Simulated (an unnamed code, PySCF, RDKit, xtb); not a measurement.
# Solving CHGaOZn, step by step, part 2 of 2

Only the formula CHGaOZn is given. Aim: find the structure of lowest free energy at 298.15 K, then its properties.

xtb, the unnamed code and PySCF; isolated molecules. The steps go on from the part before.

## 10. c587a at CCSD(T)/def2-TZVP

Contents of input.yaml:

```yaml
basis:
  gaussian:
    orbitals: def2-TZVP
crystal:
  periodic: [false, false, false]
  atoms:
    - {symbol: C, position_ang: [-0.769172, -0.127176, 1.270857]}
    - {symbol: Ga, position_ang: [-1.064302, -1.431460, 2.906779]}
    - {symbol: O, position_ang: [-1.019991, 0.818727, 2.017041]}
    - {symbol: Zn, position_ang: [-3.625286, -1.769825, 1.775115]}
    - {symbol: H, position_ang: [-0.478026, 0.118102, 0.216852]}
total_charge: 0
correlation:
  method: ccsd_t
  frozen_orbitals: {O: 1, Zn: 5, C: 1, H: 0, Ga: 9}
```

Started as:

```bash
$ dft run input.yaml --threads 2 --pin off --max-ram 4350MiB --events-out events.jsonl --progress --plain --runs-dir runs
```

Log, cut to the lines that bear on the results:

```text
Warning: RAYON_NUM_THREADS=2 ignored (pool sized by the plan → 2); use --threads N
Functional definition: HF
  name "HF"
[...]
1186 factors; integrals over basis functions are off by at most 1.2e-3 eV
[...]
mean field -103794.05121627 eV, -3814.3610280630 hartree, gradient 2.1e-6 eV, S^2 0.000000; 4 other end points of the search recorded, 0 dependent functions left out; unrestricted orbitals would lower it
16 core orbitals not correlated, not the lowest: weight in the atoms' cores, before any rotation towards them, 1.000 or more for the frozen orbitals, at most 0.000 for the correlated occupied ones
reference -103794.05121627 eV, -3814.3610280630 hartree; 22, 22 occupied and 126, 126 virtual orbitals, 1186 factors
second order -34.01601555 eV of doubles, -0.00000000 eV of singles
cycle   1  -30.35841970 eV  change     3.7e0 eV  update   1.8e-1
[...]
cycle  13  -32.09099931 eV  change   -4.3e-5 eV  update   1.1e-5
perturbative correction -1.15137828 eV, -0.0423123715 hartree
Total energy: -103827.29359385 eV, -3815.5826629069 hartree
```

Wall time 81 s (2 threads of AMD EPYC 7R43 (Zen 3), shared host); peak memory 1.6 GiB.

For c244a, c587a the log finds that unrestricted Hartree-Fock orbitals lie lower, a sign to watch the closed-shell reference there.

## 11. The ranking

Energies in kcal/mol from c244a; G adds the thermal terms to the CCSD(T)/def2-TZVP energy.

| label | SMILES | spin | PBE0-D3(BJ)/pcseg-1 | HF/def2-TZVP | MP2/def2-TZVP | CCSD(T)/def2-TZVP | G | share at equilibrium | T1 |
| --- | --- | --- | --- | --- | --- | --- | --- | --- | --- |
| c244a | [O][C][GaH][Zn] ‡ | singlet | 0.0 | 0.0 | 0.0 | 0.0 | 0.0 | 100.0 % | 0.017 |
| c587a | [O][CH][Ga][Zn] ‡ | singlet | 2.8 | 6.1 | 6.7 | 5.9 | 8.9 | < 0.1 % | 0.018 |

‡ marks the bonded skeleton alone, with all bonds drawn single: no Lewis structure was assigned that passes a check against the bond lengths.

Lowest found: c244a, `[O][C][GaH][Zn]` ‡, a singlet of point group C1. Bond lengths: C1–Ga2 2.298 Å, C1–O3 1.137 Å, Ga2–Zn4 2.626 Å, Ga2–H5 1.686 Å. Angles: C1–Ga2–Zn4 72.2°, Ga2–C1–O3 161.8°, C1–Ga2–H5 77.3°, Zn4–Ga2–H5 72.1°.

```xyz
5

C    -1.1282   -0.2554    0.5985
Ga   -2.5234    0.1743    2.3737
O    -0.6750   -0.2528   -0.4437
Zn   -0.1996   -0.5712    3.3431
H    -2.4673   -1.5107    2.3444
```

‡ marks the bonded skeleton alone, with all bonds drawn single: no Lewis structure was assigned that passes a check against the bond lengths.

## 12. Density, orbitals and dipole (PBE0/def2-TZVPD)

Contents of input.yaml:

```yaml
crystal:
  periodic: [false, false, false]
  atoms:
    - {symbol: C, position_ang: [-1.128206, -0.255427, 0.598488]}
    - {symbol: Ga, position_ang: [-2.523389, 0.174302, 2.373718]}
    - {symbol: O, position_ang: [-0.674982, -0.252776, -0.443741]}
    - {symbol: Zn, position_ang: [-0.199556, -0.571160, 3.343115]}
    - {symbol: H, position_ang: [-2.467347, -1.510696, 2.344369]}
basis:
  gaussian:
    orbitals: def2-TZVPD
hamiltonian:
  xc: pbe0
output: {forces: true, orbitals: {seedname: orbitals}}
```

Started as:

```bash
$ dft run input.yaml --threads 2 --pin off --max-ram 4350MiB --events-out events.jsonl --progress --plain --runs-dir runs
```

Log, cut to the lines that bear on the results:

```text
Warning: RAYON_NUM_THREADS=2 ignored (pool sized by the plan → 2); use --threads N
[... 2 set-up lines as earlier in the session ...]
[...]
1370 factors; their error is unknown
[...]
mean field -103881.10733551 eV, -3817.5602814365 hartree, gradient 3.4e-5 eV, S^2 0.000000; 0 other end points of the search recorded, 0 dependent functions left out
[...]
reference -103881.10737510 eV, -3817.5602828912 hartree; 38, 38 occupied and 153, 153 virtual orbitals, 1370 factors
Total energy: -103881.10737510 eV, -3817.5602828912 hartree
Atom 0 at    -1.128206    -0.255427     0.598488 Å, force     0.188000     0.022908    -0.460312 eV/Å
Atom 1 at    -2.523389     0.174302     2.373718 Å, force     0.146130    -0.048982    -0.090798 eV/Å
Atom 2 at    -0.674982    -0.252776    -0.443741 Å, force    -0.269060    -0.003506     0.622213 eV/Å
Atom 3 at    -0.199556    -0.571160     3.343115 Å, force    -0.087771     0.015065    -0.072903 eV/Å
Atom 4 at    -2.467347    -1.510696     2.344369 Å, force     0.022701     0.014516     0.001800 eV/Å
Dipole moment:     0.270689    -0.036597     0.122484 e Å
```

Run time: 6 s. Hardware: 2 threads of AMD EPYC 7R43 (Zen 3), shared host; peak memory 0.59 GiB.

## 13. Frequencies after a tight-binding relaxation (GFN2-xTB)

Contents of start.xyz:

```xyz
5
c244a
C     -1.128206    -0.255427     0.598488
Ga    -2.523389     0.174302     2.373718
O     -0.674982    -0.252776    -0.443741
Zn    -0.199556    -0.571160     3.343115
H     -2.467347    -1.510696     2.344369
```

Started as:

```bash
$ xtb start.xyz --gfn 2 --ohess tight
```

Log, cut to the lines that bear on the results:

```text
* xtb version 6.7.1
[...]
          :  # basis functions                  23          :
[...]
          :  # electrons                        16          :
[...]
          :  Hamiltonian                  GFN2-xTB          :
[...]
          :  net charge                          0          :
          :  unpaired electrons                  0          :
[...]
   *** convergence criteria satisfied after 13 iterations ***
[...]
   *** GEOMETRY OPTIMIZATION CONVERGED AFTER 17 ITERATIONS ***
[...]
   *** convergence criteria satisfied after 3 iterations ***
[...]
         ::                     SUMMARY                     ::
         :::::::::::::::::::::::::::::::::::::::::::::::::::::
         :: total energy              -8.413741528470 Eh    ::
         :: gradient norm              0.000062349207 Eh/a0 ::
         :: HOMO-LUMO gap              3.156129338210 eV    ::
         ::.................................................::
         :: SCC energy                -8.469564717619 Eh    ::
         :: -> isotropic ES            0.027151392584 Eh    ::
         :: -> anisotropic ES          0.002656226729 Eh    ::
         :: -> anisotropic XC          0.001038808076 Eh    ::
         :: -> dispersion             -0.004532600351 Eh    ::
         :: repulsion energy           0.055823189149 Eh    ::
         :: add. restraining           0.000000000000 Eh    ::
         :: total charge              -0.000000000000 e     ::
         :::::::::::::::::::::::::::::::::::::::::::::::::::::
[...]
         8        2.0000           -0.3690416             -10.0421 (HOMO)
         9                         -0.2530561              -6.8860 (LUMO)
[...]
     #   Z          covCN         q      C6AA      α(0)
     1   6 C        2.268     0.075    28.130     8.599
     2  31 Ga       1.885     0.192   214.110    32.831
     3   8 O        0.856    -0.188    17.866     5.667
     4  30 Zn       1.473     0.186   123.085    21.672
     5   1 H        0.292    -0.265    40.406    11.536
[...]
          | TOTAL ENERGY               -8.413741528470 Eh   |
          | TOTAL ENTHALPY             -8.394800874821 Eh   |
          | TOTAL FREE ENERGY          -8.432901887470 Eh   |
          | GRADIENT NORM               0.000062298235 Eh/α |
[...]
```

## 14. Electronic excitations (TD-PBE0/def2-SVPD)

An in-house driver calls PySCF's response routines at TD-PBE0/def2-SVPD; it has no typed input.

Log:

```text
coarse grid: 27688 points
cycle   1  E = -3816.8512249052  dE = -6.271e-01  |g| = 6.814e-01  |ddm| = 3.047e+00
cycle   2  E = -3816.5613970494  dE =  2.898e-01  |g| = 1.429e+00  |ddm| = 1.853e+00
cycle   3  E = -3816.9261710621  dE = -3.648e-01  |g| = 2.048e-01  |ddm| = 1.085e+00
cycle   4  E = -3816.9336344430  dE = -7.463e-03  |g| = 3.484e-02  |ddm| = 2.946e-01
cycle   5  E = -3816.9337727939  dE = -1.384e-04  |g| = 1.631e-02  |ddm| = 8.114e-02
cycle   6  E = -3816.9338079196  dE = -3.513e-05  |g| = 2.717e-03  |ddm| = 3.068e-02
cycle   7  E = -3816.9338093792  dE = -1.460e-06  |g| = 9.082e-04  |ddm| = 5.496e-03
final grid: 54120 points
cycle   8  E = -3816.9337816842  dE =  4.233e-08  |g| = 1.226e-03  |ddm| = 4.149e-03
cycle   9  E = -3816.9337813848  dE =  2.994e-07  |g| = 1.799e-03  |ddm| = 4.514e-03
cycle  10  E = -3816.9337819855  dE = -6.007e-07  |g| = 2.272e-04  |ddm| = 2.757e-03
cycle  11  E = -3816.9337819951  dE = -9.647e-09  |g| = 6.215e-05  |ddm| = 2.668e-04
cycle  12  E = -3816.9337819958  dE = -7.130e-10  |g| = 8.486e-06  |ddm| = 6.520e-05
converged SCF energy = -3816.9337819958

Static polarisability (au): isotropic 106.216, principal 78.560 104.719 135.369

Singlet excitations
state   eV       nm        f      main configurations
  1   2.5141    493.2   0.01272   H->L 0.95
  2   3.5003    354.2   0.01419   H->L+1 0.64, H->L+2 0.27
  3   3.8345    323.3   0.09014   H->L+2 0.33, H-1->L 0.23, H->L+1 0.19
  4   4.1518    298.6   0.20869   H-1->L 0.45, H->L+2 0.25, H->L+3 0.15
  5   4.3575    284.5   0.02187   H-1->L+2 0.50, H-1->L+1 0.45
  6   4.5486    272.6   0.11081   H->L+3 0.53, H->L+4 0.39
  7   4.9880    248.6   0.35424   H->L+4 0.38, H->L+3 0.21, H-1->L 0.13
  8   5.1272    241.8   0.41578   H-1->L+2 0.30, H-1->L+1 0.24, H->L+4 0.15

Triplet excitations (Tamm-Dancoff, eV): 2.0014 2.5632 2.7348
```

The roots found:

| excited state | energy (eV) | strength |
| --- | --- | --- |
| 1 | 2.514 | 0.0127 |
| 2 | 3.500 | 0.0142 |
| 3 | 3.834 | 0.0901 |
| 4 | 4.152 | 0.2087 |
| 5 | 4.357 | 0.0219 |
| 6 | 4.549 | 0.1108 |
| 7 | 4.988 | 0.3542 |
| 8 | 5.127 | 0.4158 |

## 15. NMR shieldings (GIAO PBE0/pcSseg-1)

An in-house driver calls PySCF's response routines at GIAO PBE0/pcSseg-1; it has no typed input.

Log:

```text
coarse grid: 27688 points
cycle   1  E = -3816.9616612255  dE = -6.940e-01  |g| = 1.261e+00  |ddm| = 2.182e+00
cycle   2  E = -3816.5569177126  dE =  4.047e-01  |g| = 2.118e+00  |ddm| = 1.506e+00
cycle   3  E = -3817.0749680976  dE = -5.181e-01  |g| = 4.179e-01  |ddm| = 1.050e+00
cycle   4  E = -3817.1027844782  dE = -2.782e-02  |g| = 1.219e-01  |ddm| = 2.378e-01
cycle   5  E = -3817.1042290018  dE = -1.445e-03  |g| = 5.176e-02  |ddm| = 5.264e-02
cycle   6  E = -3817.1044544118  dE = -2.254e-04  |g| = 5.947e-03  |ddm| = 2.102e-02
cycle   7  E = -3817.1044595235  dE = -5.112e-06  |g| = 2.623e-03  |ddm| = 1.192e-02
final grid: 54120 points
cycle   8  E = -3817.1044497224  dE =  1.302e-06  |g| = 4.237e-03  |ddm| = 9.709e-03
cycle   9  E = -3817.1044455182  dE =  4.204e-06  |g| = 7.717e-03  |ddm| = 1.286e-02
cycle  10  E = -3817.1044528455  dE = -7.327e-06  |g| = 8.387e-04  |ddm| = 6.411e-03
cycle  11  E = -3817.1044529766  dE = -1.311e-07  |g| = 1.429e-04  |ddm| = 1.098e-03
cycle  12  E = -3817.1044529785  dE = -1.920e-09  |g| = 9.552e-06  |ddm| = 8.610e-05
cycle  13  E = -3817.1044529785  dE = -2.547e-11  |g| = 7.833e-06  |ddm| = 1.497e-05
converged SCF energy = -3817.1044529785

GIAO shielding tensors (ppm)
atom      isotropic    diamagn.    paramagn.     s11        s22        s33       span
  0 C      -39.770     257.793    -297.562   -194.291   -170.361    245.343    439.634
  1 Ga    1907.956    2638.198    -730.241   1504.291   1875.750   2343.827    839.536
  2 O     -140.860     401.810    -542.670   -345.285   -341.167    263.872    609.156
  3 Zn    2504.494    2521.875     -17.380   2426.846   2456.002   2630.635    203.789
  4 H       27.122      26.504       0.619     20.107     24.058     37.202     17.095
```

Isotropic shieldings (absolute, not shifts):

| atoms | shielding (ppm) |
| --- | --- |
| C1 | -39.8 |
| Ga2 | 1908.0 |
| O3 | -140.9 |
| Zn4 | 2504.5 |
| H5 | 27.12 |

## 16. The cation at the same geometry (PBE0/def2-TZVPD)

Contents of input.yaml:

```yaml
crystal:
  periodic: [false, false, false]
  atoms:
    - symbol: C
      position_ang: [-1.128206, -0.255427, 0.598488]
    - symbol: Ga
      position_ang: [-2.523389, 0.174302, 2.373718]
    - symbol: O
      position_ang: [-0.674982, -0.252776, -0.443741]
    - symbol: Zn
      position_ang: [-0.199556, -0.571160, 3.343115]
    - symbol: H
      position_ang: [-2.467347, -1.510696, 2.344369]
basis:
  gaussian: {orbitals: def2-TZVPD}
hamiltonian: {xc: pbe0}
total_charge: 1
magnetization: {spin_polarized: true, initial_magnetization: 1}
```

Started as:

```bash
$ dft run input.yaml --threads 2 --pin off --max-ram 4350MiB --events-out events.jsonl --progress --plain --runs-dir runs
```

Log:

```text
Warning: RAYON_NUM_THREADS=2 ignored (pool sized by the plan → 2); use --threads N
[... 2 set-up lines as earlier in the session ...]
  parameter a = 0.25
  parameter kappa = 0.804
  parameter beta = 0.06672455060314922
  exchange = (1 - a)*pbe_x(kappa = kappa, mu = beta*pi^2/3) + a*exact_x
  correlation = pbe_c(beta = beta)
1370 factors; their error is unknown
mean field evaluation 1: about -103812.4413 eV, gradient 9.7e1 eV
mean field evaluation 2: about -103047.5827 eV, gradient 1.6e2 eV
mean field evaluation 4: about -103788.3327 eV, gradient 1.2e2 eV
mean field evaluation 8: about -103872.9690 eV, gradient 6.9e-1 eV
mean field evaluation 16: about -103873.1295 eV, gradient 1.3e0 eV
mean field -103873.26579749 eV, -3817.2721102293 hartree, gradient 2.2e-5 eV, S^2 0.762253; 2 other end points of the search recorded, 0 dependent functions left out
reference -103873.26583167 eV, -3817.2721114855 hartree; 38, 37 occupied and 153, 154 virtual orbitals, 1370 factors
Total energy: -103873.26583167 eV, -3817.2721114855 hartree
```

Run time: 13 s. Hardware: 2 threads of AMD EPYC 7R43 (Zen 3), shared host; peak memory 0.8 GiB.

Difference from the parent: 7.84 eV.

## 17. The anion at the same geometry (PBE0/def2-TZVPD)

Contents of input.yaml:

```yaml
basis:
  gaussian: {orbitals: def2-TZVPD}
crystal:
  periodic: [false, false, false]
  atoms:
    - {symbol: C, position_ang: [-1.128206, -0.255427, 0.598488]}
    - {symbol: Ga, position_ang: [-2.523389, 0.174302, 2.373718]}
    - {symbol: O, position_ang: [-0.674982, -0.252776, -0.443741]}
    - {symbol: Zn, position_ang: [-0.199556, -0.571160, 3.343115]}
    - {symbol: H, position_ang: [-2.467347, -1.510696, 2.344369]}
total_charge: -1
magnetization: {spin_polarized: true, initial_magnetization: 1}
hamiltonian: {xc: {name: PBE0}}
scf: {lower_state_search: "off"}
```

Started as:

```bash
$ dft run input.yaml --threads 2 --pin off --max-ram 4350MiB --events-out events.jsonl --progress --plain --runs-dir runs
```

Log, cut to the lines that bear on the results:

```text
Warning: RAYON_NUM_THREADS=2 ignored (pool sized by the plan → 2); use --threads N
[... 2 set-up lines as earlier in the session ...]
[...]
1370 factors; their error is unknown
[...]
mean field -103881.98808838 eV, -3817.5926485074 hartree, gradient 5.7e-6 eV, S^2 0.758905; 0 other end points of the search recorded, 0 dependent functions left out
reference -103881.98813049 eV, -3817.5926500551 hartree; 39, 38 occupied and 152, 153 virtual orbitals, 1370 factors
Total energy: -103881.98813049 eV, -3817.5926500551 hartree
Checks for a lower state left out: stability, starts, cluster_reference, orbital_swaps, neighbouring_geometries, increment
```

Run time: 6.3 s. Hardware: 2 threads of AMD EPYC 7R43 (Zen 3), shared host; peak memory 0.71 GiB.

Parent less the species with the added electron: 0.88 eV.

## 18. The triplet at the same geometry (PBE0/def2-TZVPD)

Contents of input.yaml:

```yaml
basis:
  gaussian: {orbitals: def2-TZVPD}
crystal:
  periodic: [false, false, false]
  atoms:
    - symbol: C
      position_ang: [-1.128206, -0.255427, 0.598488]
    - symbol: Ga
      position_ang: [-2.523389, 0.174302, 2.373718]
    - symbol: O
      position_ang: [-0.674982, -0.252776, -0.443741]
    - symbol: Zn
      position_ang: [-0.199556, -0.571160, 3.343115]
    - symbol: H
      position_ang: [-2.467347, -1.510696, 2.344369]
total_charge: 0
magnetization: {spin_polarized: true, initial_magnetization: 2}
hamiltonian: {xc: {name: PBE0}}
```

Started as:

```bash
$ dft run input.yaml --threads 2 --pin off --max-ram 4350MiB --events-out events.jsonl --progress --plain --runs-dir runs
```

Log, cut to the lines that bear on the results:

```text
Warning: RAYON_NUM_THREADS=2 ignored (pool sized by the plan → 2); use --threads N
[... 7 set-up lines as earlier in the session ...]
1370 factors; their error is unknown
mean field evaluation 1: about -103867.9706 eV, gradient 4.5e1 eV
mean field evaluation 2: about -103739.2087 eV, gradient 1.4e2 eV
mean field evaluation 4: about -103876.3726 eV, gradient 2.7e1 eV
mean field evaluation 8: about -103878.7904 eV, gradient 6.5e-1 eV
mean field evaluation 16: about -103879.0773 eV, gradient 1.3e-2 eV
mean field evaluation 32: about -103879.0773 eV, gradient 8.0e-5 eV
mean field -103879.07727681 eV, -3817.4856781554 hartree, gradient 4.7e-6 eV, S^2 2.015347; 6 other end points of the search recorded, 0 dependent functions left out
reference -103879.07731955 eV, -3817.4856797258 hartree; 39, 37 occupied and 152, 154 virtual orbitals, 1370 factors
Total energy: -103879.07731955 eV, -3817.4856797258 hartree
```

Wall time 18 s (2 threads of AMD EPYC 7R43 (Zen 3), shared host); peak memory 0.81 GiB.

It lies 2.03 eV above the singlet.

## 19. Summary of results

The summary covers parts 1 to 2.

| quantity | value |
| --- | --- |
| lowest structure found | [O][C][GaH][Zn] ‡, singlet, C1 |
| next finalist | [O][CH][Ga][Zn] ‡, singlet, 8.9 kcal/mol higher in G |
| share at equilibrium, among the finalists | 100.0 % |
| funnel | 42 starts, 32 minima at GFN2-xTB, 19 screening runs, 6 relaxed, 2 ranked |
| harmonic wavenumbers, lowest and highest (PBE0-D3(BJ)/pcseg-1) | 55 and 2146 cm⁻¹ |
| rotational constants, same geometry | 0.09497, 0.06401, 0.03869 cm⁻¹ |
| dipole moment (PBE0/def2-TZVPD) | 1.44 D |
| HOMO energy (PBE0/def2-TZVPD) | -6.05 eV |
| LUMO energy (PBE0/def2-TZVPD) | -2.39 eV |
| HOMO–LUMO gap (PBE0/def2-TZVPD) | 3.66 eV |
| lowest excitation (TD-PBE0/def2-SVPD) | 2.51 eV (f = 0.013) |
| strongest of the states computed, same level | 5.13 eV (f = 0.416) |
| lowest triplet excitation, same level, Tamm-Dancoff | 2.00 eV |
| vertical ionisation energy | 7.84 eV |
| vertical electron affinity | 0.88 eV |
| vertical triplet less singlet | +2.03 eV |

**Reading.** The search ends on `[O][C][GaH][Zn]` ‡. Among the finalists first place is clear (8.9 kcal/mol); structures outside the list aren't covered. PBE0-D3(BJ)/pcseg-1, HF/def2-TZVP and MP2/def2-TZVP already put its bonding pattern lowest among the structures in one piece. The search is not exhaustive (a finite list of starts, one conformer a finalist), so a lower isomer can't be ruled out.

‡ marks the bonded skeleton alone, with all bonds drawn single: no Lewis structure was assigned that passes a check against the bond lengths.
